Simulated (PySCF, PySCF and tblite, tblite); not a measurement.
# C₆H₇F: telling isomers apart by computed NMR

Can the signals of one isomer of C₆H₇F be assigned among several candidates?

Computed with tblite 0.8.0 (tight binding) and PySCF 2.14.0 (DFT, with response routines of our own); each step states its level. Atoms count from 0 throughout.

### 1 The molecule as given

14 atoms, charge 0, multiplicity 1; geometry from: MMFF94s geometry. This is the first candidate.

Bonds of the start (Å): C1–C2 1.33, C1–C6 1.44, C2–C3 1.51, C2–H7 1.08, C3–C4 1.54, C3–H8 1.11, C3–H9 1.09, C4–C5 1.50, C4–H10 1.10, C4–H11 1.09, C5–C6 1.34, C5–H12 1.09, C6–H13 1.09, F0–C1 1.36.

### 2 GFN2-xTB relaxation, isomer A, conformer 1

The job: settings as JSON, then the geometry in Å.

```
{"job": {"xc": "GFN2-xTB", "basis": "xTB", "kind": "relax"}, "charge": 0, "multiplicity": 1}
F      2.735700    -0.985200    -0.141100
C      1.460000    -0.507800    -0.099000
C      0.442100    -1.359000    -0.194300
C     -0.993300    -0.875600    -0.174000
C     -1.190800     0.605400     0.195000
C      0.057100     1.441400     0.187500
C      1.284700     0.908400     0.056700
H      0.629100    -2.410800    -0.322200
H     -1.548800    -1.496900     0.553400
H     -1.442200    -1.080000    -1.144500
H     -1.910600     1.043500    -0.517900
H     -1.653000     0.678000     1.182800
H     -0.051500     2.516900     0.325400
H      2.180800     1.521200     0.069900
```

Run with:

```bash
$ OMP_NUM_THREADS=1 python ens_run.py task.json out
```

The driver reads the study from task.json and runs its stages one after another.

The log of the run:

```text
step      E/eV     max force
  0    -574.35609    0.855
  1    -574.37416    0.534
  2    -574.37960    0.194
  3    -574.38428    0.236
  4    -574.38873    0.128
  5    -574.38978    0.085
  6    -574.39093    0.113
  7    -574.39175    0.113
  8    -574.39219    0.047
  9    -574.39235    0.043
 10    -574.39252    0.041
 11    -574.39271    0.044
 12    -574.39290    0.042
 13    -574.39310    0.059
 14    -574.39342    0.074
 15    -574.39402    0.086
 16    -574.39508    0.110
 17    -574.39636    0.107
 18    -574.39721    0.090
 19    -574.39796    0.079
 20    -574.39888    0.098
 21    -574.40012    0.132
 22    -574.40226    0.149
 23    -574.40510    0.152
 24    -574.40864    0.151
 25    -574.41287    0.135
 26    -574.41696    0.183
 27    -574.40954    0.401
 28    -574.42262    0.172
 29    -574.42571    0.158
 30    -574.43536    0.215
 31    -574.43978    0.124
 32    -574.44102    0.104
 33    -574.44300    0.098
 34    -574.44355    0.094
 35    -574.44400    0.041
 36    -574.44411    0.026
 37    -574.44411    0.026
 38    -574.44416    0.021
 39    -574.44430    0.016
 40    -574.44432    0.015
 41    -574.44435    0.019
 42    -574.44440    0.015
 43    -574.44441    0.008
 44    -574.44441    0.010
 45    -574.44442    0.012
 46    -574.44443    0.010
 47    -574.44444    0.006
 48    -574.44444    0.007
 49    -574.44445    0.008
 50    -574.44445    0.007
 51    -574.44446    0.007
 52    -574.44446    0.005
 53    -574.44447    0.005
 54    -574.44447    0.005
 55    -574.44447    0.005
 56    -574.44448    0.005
 57    -574.44448    0.004
```

Relaxing gained 0.088 eV and moved the atoms by 0.30 Å on average (rms).

### 3 Shieldings, isomer A, conformer 1: PBE0/pcSseg-1

The job: settings as JSON, then the geometry in Å.

```
{"job": {"xc": "PBE0", "basis": "pcSseg-1", "kind": "nmr", "pop": true}, "charge": 0, "multiplicity": 1}
F      2.691346    -0.968284     0.133929
C      1.420976    -0.518379     0.001224
C      0.401818    -1.367377    -0.087250
C     -0.983983    -0.832805    -0.297247
C     -1.155961     0.556111     0.322226
C      0.032903     1.435479     0.069648
C      1.253652     0.919783    -0.050587
H      0.556364    -2.434238    -0.080143
H     -1.718129    -1.520239     0.124960
H     -1.170077    -0.782997    -1.377385
H     -2.062986     1.023520    -0.063366
H     -1.275253     0.462827     1.408769
H     -0.128887     2.502607     0.054621
H      2.137540     1.523519    -0.181566
```

The log of the run:

```text
coarse grid: 11944 points
cycle   1  E = -332.1443219185  dE =  1.060e+00  |g| = 4.967e-01  |ddm| = 3.444e+00
cycle   2  E = -332.1257025484  dE =  1.862e-02  |g| = 6.128e-01  |ddm| = 8.565e-01
cycle   3  E = -332.1934584597  dE = -6.776e-02  |g| = 8.065e-02  |ddm| = 4.697e-01
cycle   4  E = -332.1947127428  dE = -1.254e-03  |g| = 4.022e-02  |ddm| = 1.048e-01
cycle   5  E = -332.1951069751  dE = -3.942e-04  |g| = 9.071e-03  |ddm| = 3.835e-02
cycle   6  E = -332.1951209778  dE = -1.400e-05  |g| = 3.984e-03  |ddm| = 1.037e-02
cycle   7  E = -332.1951243723  dE = -3.394e-06  |g| = 4.368e-04  |ddm| = 3.709e-03
final grid: 116456 points
cycle   8  E = -332.2439837945  dE = -3.380e-05  |g| = 8.080e-03  |ddm| = 3.144e-02
cycle   9  E = -332.2439744677  dE =  9.327e-06  |g| = 1.082e-02  |ddm| = 1.596e-02
cycle  10  E = -332.2439995800  dE = -2.511e-05  |g| = 1.194e-03  |ddm| = 9.308e-03
cycle  11  E = -332.2439998106  dE = -2.306e-07  |g| = 2.560e-04  |ddm| = 1.169e-03
cycle  12  E = -332.2439998208  dE = -1.026e-08  |g| = 1.012e-04  |ddm| = 2.792e-04
cycle  13  E = -332.2439998231  dE = -2.293e-09  |g| = 3.686e-05  |ddm| = 1.088e-04
cycle  14  E = -332.2439998235  dE = -3.239e-10  |g| = 5.653e-06  |ddm| = 3.338e-05
converged SCF energy = -332.2439998235

GIAO shielding tensors (ppm)
atom      isotropic    diamagn.    paramagn.     s11        s22        s33       span
  0 F      289.077     475.929    -186.852    200.470    314.569    352.191    151.721
  1 C       18.561     250.972    -232.411    -81.067     62.638     74.112    155.179
  2 C       79.806     258.135    -178.329     -5.772     89.217    155.974    161.746
  3 C      162.368     246.825     -84.457    150.989    163.545    172.571     21.582
  4 C      160.983     246.705     -85.722    148.496    163.273    171.178     22.682
  5 C       48.674     256.261    -207.586    -57.498     46.080    157.441    214.939
  6 C       58.284     254.734    -196.450    -48.547     70.507    152.892    201.439
  7 H       26.332      30.292      -3.960     23.857     26.813     28.325      4.469
  8 H       29.510      29.650      -0.140     25.213     27.823     35.495     10.283
  9 H       29.141      29.699      -0.558     24.431     27.815     35.176     10.744
 10 H       29.582      29.716      -0.134     25.608     27.869     35.268      9.660
 11 H       29.358      29.567      -0.209     25.103     27.515     35.458     10.355
 12 H       25.555      30.611      -5.056     23.730     25.693     27.241      3.512
 13 H       25.574      29.889      -4.314     24.078     24.876     27.769      3.691
```

Wall time 23 s (1 thread of Arm Neoverse V1, shared host).

Key values: HOMO -6.34 eV, LUMO -0.90 eV; dipole 2.16 D.

Orbitals, density, ELF and potential are computed afterwards from the orbital file.

Frontier orbitals at PBE0/pcSseg-1, with the share of their density that lies nearest to each atom:

```
orbital  energy (eV)                                   lies on
   HOMO        -6.34  C2 28 %; C1, C5 about 17 % each; C6 10 %
   LUMO        -0.90  C5 26 %; C2, C6 about 17 % each; C1 13 %
```

ELF in a plane through or near 11 of the atoms.

Ten even steps from '0' (0.00) to '9' (1.00):
```
0000000000000000000000000000
0000000000000000000000000000
0000000000000000000000000000
0000000000000058730000000000
0000000023100399993000000000
0000000499810499991000000000
0000001999963478840044300000
0000000799956905451488730000
0000000156622856844757840000
0000000013898314462578840000
0000025887236304797213310000
0000069999469667236520000000
0000049999578429439995100000
0000003652047655469998300000
0000000000189993017983000000
0000000000299993000110000000
0000000000068960000000000000
0000000000000000000000000000
0000000000000000000000000000
0000000000000000000000000000
```
The map spans 10.7 Å across and 10.2 Å up, centred on the molecule. Atoms in the plane (x, y in Å): F0 (2.7, 0.8), C1 (1.4, 0.4), C2 (0.5, 1.3), C3 (-0.9, 0.9), C4 (-1.2, -0.5), C5 (-0.1, -1.4), C6 (1.2, -1.0), H7 (0.7, 2.4), H8 (-1.6, 1.6), H10 (-2.1, -0.9), H12 (-0.3, -2.5).

On the surface of density 0.002 e/bohr³ the electrostatic potential runs from -0.95 V near F0 to 0.86 V near H12.

### 4 Couplings, isomer A, conformer 1: B3LYP/pcJ-1+6-31G*

The job, as its differences from that of step 3:

```diff
@@ -1,2 +1,2 @@
-{"job": {"xc": "PBE0", "basis": "pcSseg-1", "kind": "nmr", "pop": true}, "charge": 0, "multiplicity": 1}
+{"job": {"xc": "B3LYP", "basis": {"default": "6-31G*", "H": "pcJ-1", "F": "pcJ-1"}, "nuclei": ["H", "F", "P", "Si", "B"], "kind": "j"}, "charge": 0, "multiplicity": 1}
 F      2.691346    -0.968284     0.133929
```

The log of the run:

```text
coarse grid: 11944 points
cycle   1  E = -332.6399118561  dE =  1.005e+00  |g| = 5.544e-01  |ddm| = 3.412e+00
cycle   2  E = -332.6088238410  dE =  3.109e-02  |g| = 7.086e-01  |ddm| = 9.661e-01
cycle   3  E = -332.7022467280  dE = -9.342e-02  |g| = 9.767e-02  |ddm| = 5.491e-01
cycle   4  E = -332.7041824505  dE = -1.936e-03  |g| = 4.802e-02  |ddm| = 1.361e-01
cycle   5  E = -332.7047560701  dE = -5.736e-04  |g| = 1.152e-02  |ddm| = 4.880e-02
cycle   6  E = -332.7047795434  dE = -2.347e-05  |g| = 4.636e-03  |ddm| = 1.234e-02
cycle   7  E = -332.7047839953  dE = -4.452e-06  |g| = 6.468e-04  |ddm| = 4.495e-03
final grid: 116456 points
cycle   8  E = -332.6666475678  dE = -6.563e-05  |g| = 7.823e-03  |ddm| = 2.650e-02
cycle   9  E = -332.6666355573  dE =  1.201e-05  |g| = 1.131e-02  |ddm| = 1.533e-02
cycle  10  E = -332.6666611133  dE = -2.556e-05  |g| = 1.203e-03  |ddm| = 9.223e-03
cycle  11  E = -332.6666613564  dE = -2.431e-07  |g| = 2.978e-04  |ddm| = 1.142e-03
cycle  12  E = -332.6666613707  dE = -1.428e-08  |g| = 1.565e-04  |ddm| = 3.906e-04
cycle  13  E = -332.6666613768  dE = -6.169e-09  |g| = 3.466e-05  |ddm| = 1.657e-04
cycle  14  E = -332.6666613771  dE = -2.929e-10  |g| = 6.817e-06  |ddm| = 3.711e-05
converged SCF energy = -332.6666613771

Indirect spin-spin couplings (Hz)
  i      j    bonds     total        FC       PSO       DSO        SD
  0 F    7 H    3     10.744    15.630    -3.839    -0.202    -0.845
  0 F    8 H    4      3.669     4.201     0.841    -1.298    -0.075
  0 F    9 H    4      7.945     8.035     0.830    -1.126     0.206
  0 F   11 H    5     -2.843    -2.457     0.397    -0.857     0.074
  0 F   12 H    4      5.825     6.257     1.005    -1.385    -0.052
  0 F   13 H    3      7.418     7.736     0.082     0.041    -0.441
  7 H    8 H    3      8.302     8.224     0.154    -0.076         -
  7 H    9 H    3      3.354     3.693     0.842    -1.181         -
  7 H   11 H    4     -2.771    -2.396     0.747    -1.121         -
  7 H   12 H    5      0.537     1.172     1.200    -1.834         -
  7 H   13 H    4      1.368     2.039     1.313    -1.984         -
  8 H    9 H    2    -18.044   -17.770     1.834    -2.108         -
  8 H   10 H    3      1.047     1.242     0.541    -0.736         -
  8 H   11 H    3     10.942    10.840     0.001     0.101         -
  8 H   13 H    5     -0.455     0.163     1.191    -1.809         -
  9 H   10 H    3     10.127    10.025     0.016     0.086         -
  9 H   11 H    3     23.859    24.680     1.822    -2.643         -
  9 H   12 H    4     -2.850    -2.476     0.762    -1.136         -
  9 H   13 H    5      0.893     1.349     0.777    -1.233         -
 10 H   11 H    2    -18.546   -18.278     1.854    -2.122         -
 10 H   12 H    3      7.475     7.393     0.176    -0.093         -
 10 H   13 H    4     -1.624    -1.016     1.144    -1.752         -
 11 H   12 H    3      3.410     3.754     0.902    -1.246         -
 11 H   13 H    4     -5.156    -4.579     0.991    -1.568         -
 12 H   13 H    3     11.656    12.090     0.136    -0.570         -
```

It took 26 s on 1 thread of Arm Neoverse V1, shared host.

In short: HOMO -5.87 eV, LUMO -0.74 eV; dipole 2.16 D.

### 5 Averages, isomer A: properties at PBE0/pcSseg-1

The job: settings as JSON, then the geometry in Å.

```
{"job": {"study": "conf", "smiles": "FC1=CCCC=C1", "search": {"seed": 3872, "n_embed": 45, "ff_keep": 10, "window": 2.5, "nmax": 5, "temps": [250, 298.15, 350], "t_ref": 298.15, "order": 0.0005}, "level": {"nmr": {"xc": "PBE0", "basis": "pcSseg-1"}, "j": {"xc": "B3LYP", "basis": {"default": "6-31G*", "H": "pcJ-1", "F": "pcJ-1"}, "nuclei": ["H", "F", "P", "Si", "B"]}}, "kind": "conf"}, "charge": 0, "multiplicity": 1}
F      2.691346    -0.968284     0.133929
C      1.420976    -0.518379     0.001224
C      0.401818    -1.367377    -0.087250
C     -0.983983    -0.832805    -0.297247
C     -1.155961     0.556111     0.322226
C      0.032903     1.435479     0.069648
C      1.253652     0.919783    -0.050587
H      0.556364    -2.434238    -0.080143
H     -1.718129    -1.520239     0.124960
H     -1.170077    -0.782997    -1.377385
H     -2.062986     1.023520    -0.063366
H     -1.275253     0.462827     1.408769
H     -0.128887     2.502607     0.054621
H      2.137540     1.523519    -0.181566
```

The log of the run:

```text
conformer  sym    E(xTB)   E(DFT)   G(298.15 K)  weight  dipole/D
    1     C1      0.000    0.000    0.000   1.0000    2.157

mean shielding (ppm) by class
class atoms           250 K   298.15 K      350 K
  0 F  0            289.077    289.077    289.077
  1 C  1             18.561     18.561     18.561
  2 C  2             79.806     79.806     79.806
  3 C  3            162.368    162.368    162.368
  4 C  4            160.983    160.983    160.983
  5 C  5             48.674     48.674     48.674
  6 C  6             58.284     58.284     58.284
  7 H  7             26.332     26.332     26.332
  8 H  8,9           29.325     29.325     29.325
  9 H  10,11          29.47      29.47      29.47
 10 H  12            25.555     25.555     25.555
 11 H  13            25.574     25.574     25.574
```

The search (ETKDG and KDG, MMFF94s, GFN2-xTB) embedded 45 structures, kept 1 distinct ones after the force field and 1 after xTB; 1 was carried on (window 2.5 kcal/mol at the search's own energies). Energies: PBE0/pcSseg-1 with D3(BJ).

Conformer by conformer (298 K):

```
no.  group  mirror pair  ΔE xTB  ΔE DFT    ΔG  weight (%)  μ (D)     A, B, C (GHz)
  1     C1          yes    0.00    0.00  0.00       100.0   2.16  5.07, 2.41, 1.70
```

Energies in kcal/mol. ΔG holds xTB vibrations and rotation, symmetry numbers and mirror pairs.

Shifts against references run at the same level ($^{13}$C TMS 186.9, $^{1}$H TMS 31.72, $^{19}$F CFCl3 170.9 ppm of shielding), by class of atoms, at 298 K:

```
   atoms                      environment  average
      C1  fully substituted alkene carbon    168.4
      C5                        alkene CH    138.3
      C6                        alkene CH    128.6
      C2                        alkene CH    107.1
      C4                  allylic sp3 CH2     25.9
      C3                  allylic sp3 CH2     24.6
     H12         hydrogen on an alkene CH     6.16
     H13         hydrogen on an alkene CH     6.14
      H7         hydrogen on an alkene CH     5.38
  H8, H9   hydrogen on an allylic sp3 CH2     2.39
H10, H11   hydrogen on an allylic sp3 CH2     2.25
      F0                 vinylic fluorine   -118.1
```

Couplings (Hz, B3LYP/pcJ-1+6-31G*; one pair named for each class), from conformers that hold 100 % of the weight:

```
   pair  bonds  average
H10–H11      2    -18.6
  H8–H9      2    -18.0
 H8–H10      3     12.4
H12–H13      3     11.7
  F0–H7      3     10.7
 H8–H11      3     10.5
 F0–H13      3      7.4
  H7–H8      3      5.8
H10–H12      3      5.4
 F0–H12      4      5.8
  F0–H8      4      5.8
H10–H13      4     -3.4
 H8–H12      4     -1.4
 H7–H10      4     -1.4
 H7–H13      4      1.4
```

Effective distances for nuclear Overhauser effects, ⟨r⁻⁶⟩^(−1/6) over all pairs of two classes (Å): H12···H13 2.48; H8···H10 2.54; H10···H12 2.55; H7···H8 2.57; H7···H10 3.96; H8···H12 3.96.

### 6 GFN2-xTB relaxation, isomer B, conformer 1

The job: settings as JSON, then the geometry in Å.

```
{"job": {"xc": "GFN2-xTB", "basis": "xTB", "kind": "relax"}, "charge": 0, "multiplicity": 1}
F     -1.078300     2.175000     0.225000
C     -0.461000     1.050800     0.647200
C      0.972100     1.051900     0.169500
C      1.528400     0.011000    -0.450000
C      0.797200    -1.221500    -0.650400
C     -0.512300    -1.315900    -0.373000
C     -1.292300    -0.166500     0.207700
H     -0.436500     1.101700     1.756000
H      1.533900     1.965200     0.320200
H      2.554200     0.046800    -0.781600
H      1.333300    -2.063400    -1.087100
H     -1.042400    -2.245100    -0.565300
H     -2.045800     0.150900    -0.514800
H     -1.851200    -0.541400     1.074400
```

The log of the run:

```text
step      E/eV     max force
  0    -574.22620    1.441
  1    -574.26534    0.404
  2    -574.27170    0.297
  3    -574.27553    0.180
  4    -574.27983    0.124
  5    -574.28189    0.142
  6    -574.28354    0.126
  7    -574.28460    0.092
  8    -574.28544    0.080
  9    -574.28594    0.044
 10    -574.28618    0.048
 11    -574.28640    0.044
 12    -574.28664    0.039
 13    -574.28664    0.039
 14    -574.28674    0.030
 15    -574.28683    0.023
 16    -574.28688    0.020
 17    -574.28703    0.029
 18    -574.28710    0.027
 19    -574.28717    0.029
 20    -574.28724    0.029
 21    -574.28732    0.026
 22    -574.28740    0.027
 23    -574.28748    0.023
 24    -574.28762    0.033
 25    -574.28784    0.050
 26    -574.28815    0.056
 27    -574.28846    0.047
 28    -574.28873    0.041
 29    -574.28907    0.052
 30    -574.28961    0.086
 31    -574.29046    0.123
 32    -574.29171    0.166
 33    -574.29357    0.171
 34    -574.29628    0.141
 35    -574.29996    0.171
 36    -574.30354    0.176
 37    -574.29556    0.535
 38    -574.30703    0.119
 39    -574.30790    0.089
 40    -574.30973    0.080
 41    -574.31067    0.100
 42    -574.31182    0.088
 43    -574.31241    0.060
 44    -574.31289    0.049
 45    -574.31325    0.051
 46    -574.31351    0.036
 47    -574.31369    0.024
 48    -574.31381    0.024
 49    -574.31389    0.020
 50    -574.31397    0.020
 51    -574.31404    0.020
 52    -574.31409    0.017
 53    -574.31412    0.013
 54    -574.31414    0.013
 55    -574.31418    0.012
 56    -574.31421    0.010
 57    -574.31423    0.009
 58    -574.31424    0.009
 59    -574.31425    0.009
 60    -574.31426    0.008
 61    -574.31427    0.006
 62    -574.31427    0.007
 63    -574.31428    0.007
 64    -574.31429    0.007
 65    -574.31430    0.008
 66    -574.31431    0.007
 67    -574.31431    0.005
 68    -574.31431    0.004
```

Relaxing gained 0.088 eV and moved the atoms by 0.28 Å on average (rms).

### 7 Shieldings, isomer B, conformer 1: PBE0/pcSseg-1

The job: settings as JSON, then the geometry in Å.

```
{"job": {"xc": "PBE0", "basis": "pcSseg-1", "kind": "nmr", "pop": false}, "charge": 0, "multiplicity": 1}
F     -1.096770     2.167825     0.695419
C     -0.419649     0.959633     0.738671
C      0.909222     1.091207     0.053104
C      1.487555     0.032798    -0.508158
C      0.809125    -1.250211    -0.548804
C     -0.488307    -1.334862    -0.262884
C     -1.289607    -0.121068     0.101783
H     -0.258287     0.759188     1.811573
H      1.374202     2.063377     0.095162
H      2.466127     0.104568    -0.957887
H      1.377796    -2.117023    -0.848610
H     -1.028093    -2.265697    -0.349141
H     -1.733496     0.291613    -0.813411
H     -2.110497    -0.381818     0.771017
```

The log of the run:

```text
coarse grid: 11944 points
cycle   1  E = -332.1372678444  dE =  1.030e+00  |g| = 5.215e-01  |ddm| = 3.421e+00
cycle   2  E = -332.1180990778  dE =  1.917e-02  |g| = 6.625e-01  |ddm| = 9.519e-01
cycle   3  E = -332.1903799645  dE = -7.228e-02  |g| = 7.412e-02  |ddm| = 5.359e-01
cycle   4  E = -332.1912557740  dE = -8.758e-04  |g| = 3.567e-02  |ddm| = 8.285e-02
cycle   5  E = -332.1915358871  dE = -2.801e-04  |g| = 9.551e-03  |ddm| = 3.512e-02
cycle   6  E = -332.1915542789  dE = -1.839e-05  |g| = 4.091e-03  |ddm| = 1.139e-02
cycle   7  E = -332.1915583742  dE = -4.095e-06  |g| = 2.874e-04  |ddm| = 3.935e-03
final grid: 116456 points
cycle   8  E = -332.2417904184  dE = -3.500e-05  |g| = 7.638e-03  |ddm| = 3.060e-02
cycle   9  E = -332.2417837916  dE =  6.627e-06  |g| = 9.863e-03  |ddm| = 1.559e-02
cycle  10  E = -332.2418047400  dE = -2.095e-05  |g| = 1.125e-03  |ddm| = 8.598e-03
cycle  11  E = -332.2418049372  dE = -1.972e-07  |g| = 2.339e-04  |ddm| = 1.087e-03
cycle  12  E = -332.2418049456  dE = -8.361e-09  |g| = 4.262e-05  |ddm| = 1.868e-04
cycle  13  E = -332.2418049457  dE = -1.284e-10  |g| = 3.415e-05  |ddm| = 6.384e-05
cycle  14  E = -332.2418049460  dE = -2.943e-10  |g| = 3.763e-06  |ddm| = 3.063e-05
converged SCF energy = -332.2418049460

GIAO shielding tensors (ppm)
atom      isotropic    diamagn.    paramagn.     s11        s22        s33       span
  0 F      388.920     472.424     -83.504    367.425    386.040    413.294     45.869
  1 C       92.974     243.398    -150.424     58.106     77.578    143.238     85.132
  2 C       50.571     254.599    -204.028    -49.515     57.424    143.805    193.320
  3 C       55.552     253.349    -197.797    -52.437     58.026    161.067    213.504
  4 C       55.816     252.861    -197.046    -61.789     63.163    166.073    227.862
  5 C       52.855     255.469    -202.615    -59.442     56.141    161.864    221.306
  6 C      153.081     246.916     -93.836    129.113    158.835    171.295     42.183
  7 H       25.774      29.217      -3.443     23.424     26.369     27.528      4.105
  8 H       25.545      30.548      -5.002     23.982     25.182     27.472      3.490
  9 H       25.638      30.222      -4.585     24.138     24.734     28.041      3.902
 10 H       25.612      30.347      -4.735     24.172     24.577     28.087      3.915
 11 H       25.628      30.397      -4.769     23.459     25.880     27.546      4.088
 12 H       28.989      29.082      -0.093     25.768     27.961     33.239      7.471
 13 H       29.080      29.298      -0.218     25.628     28.002     33.609      7.981
```

Wall time 16 s (1 thread of Arm Neoverse V1, shared host).

Key values: HOMO -6.58 eV, LUMO -1.13 eV; dipole 1.74 D.

(Part 1 of 3 ends here.)
